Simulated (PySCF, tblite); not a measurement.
# C5H10GeOSi: geometry, infrared bands and NMR shifts

Aim: predict the infrared bands and NMR shifts of C5H10GeOSi (`CC#C[C@@H]1[SiH2][C@H]1[O][GeH3]`).

The runs use tblite 0.8.0 and PySCF 2.14.0, with density-fitted response routines of our own; the level of theory stands in each step. All values are computed, except where a source is named. Atoms are numbered from 0 throughout.

## 1. The starting structure

18 atoms, charge 0, multiplicity 1; geometry from: force field or distance geometry start.

Bonds of the start (Å): C0–C1 1.45, C1–C2 1.22, C2–C3 1.46, C3–Si4 1.88, Si4–C5 1.89, C5–O6 1.41, O6–Ge7 1.80, C5–C3 1.48, C0–H8 1.11, C0–H9 1.12, C0–H10 1.11, C3–H11 1.12, Si4–H12 1.47, Si4–H13 1.48, C5–H14 1.11, Ge7–H15 1.55, Ge7–H16 1.55, Ge7–H17 1.56.

## 2. Optimising the geometry with GFN2-xTB

The job: settings as JSON, then the geometry in Å.

```
{"job": {"kind": "relax", "xc": "GFN2-xTB", "basis": "xTB"}, "charge": 0, "multiplicity": 1}
C     -3.392400    -1.110700    -0.851400
C     -2.204800    -0.480000    -0.304900
C     -1.200500     0.026000     0.164800
C     -0.006100     0.660400     0.707900
Si     0.311600     2.384100     0.041200
C      1.126500     0.699900    -0.241300
O      2.390400     0.645100     0.372100
Ge     2.898800    -1.078700     0.355500
H     -4.106900    -0.322400    -1.171100
H     -3.883300    -1.744800    -0.072800
H     -3.125900    -1.735200    -1.725200
H      0.240100     0.471900     1.785600
H      1.218200     3.254600     0.805900
H     -0.410900     2.771000    -1.187000
H      1.017200     0.309300    -1.271000
H      4.247200    -1.231700     1.096600
H      1.826200    -1.945800     1.072400
H      3.045900    -1.566700    -1.115500
```

The run is started by

```bash
$ OMP_NUM_THREADS=1 python probes_run.py task.json out
```

The driver reads the jobs from task.json and runs them one after another.

**Question.** This job is followed by: GFN2-xTB harmonic vibrations, gas phase; GIAO PBE0/pcSseg-1 NMR shielding, non-relativistic, gas phase. Predict these results of the whole session: strongest single infrared mode (GFN2-xTB); zero-point energy (GFN2-xTB); ¹³C shifts against TMS (PBE0/pcSseg-1); ¹H shifts against TMS (PBE0/pcSseg-1, means over atoms taken as alike); ²⁹Si shifts against TMS (PBE0/pcSseg-1); ¹⁷O shifts against H2O (PBE0/pcSseg-1); ⁷³Ge shifts against GeMe4 (PBE0/pcSseg-1); surface potential, least and greatest.

**Answer**, as computed:

| quantity | value |
| --- | --- |
| strongest single infrared mode (GFN2-xTB) | 1981 cm⁻¹, 518 km/mol |
| zero-point energy (GFN2-xTB) | 75.5 kcal/mol |
| ¹³C shifts against TMS (PBE0/pcSseg-1) | 85.4, 78.9, 67.8, 10.1, 5.2 ppm |
| ¹H shifts against TMS (PBE0/pcSseg-1, means over atoms taken as alike) | 4.73, 4.11, 2.98, 2.79, 1.96, 1.68 ppm |
| ²⁹Si shifts against TMS (PBE0/pcSseg-1) | -125.3 ppm |
| ¹⁷O shifts against H2O (PBE0/pcSseg-1) | 14.7 ppm |
| ⁷³Ge shifts against GeMe4 (PBE0/pcSseg-1) | -90 ppm |
| surface potential, least and greatest | -1.34 V and 1.14 V |

What this shows: Relaxing lowered the energy by 0.526 eV in 124 steps; the close pair that moved most is C3–C5, from 1.478 to 1.541 Å. The lowest mode is imaginary (21i cm⁻¹), so the xTB geometry is not a minimum. The strongest single mode, at 1981 cm⁻¹, moves mainly H17 and H16. Unscaled tight-binding wavenumbers are off by several per cent, some by more. Its intensities can rank the bands wrongly. At PBE0/pcSseg-1: Shielding is most anisotropic at Ge7 (span 356 ppm, paramagnetic term -1336 ppm). Spin-orbit coupling is left out, which matters for shieldings and couplings at and beside the heavy atoms.

Wall time with 18 atoms in the input: PBE0/pcSseg-1 NMR shielding in PySCF, 1.7 min, on one thread of Arm Neoverse N1. The hosts were shared with other jobs, which can slow a run.
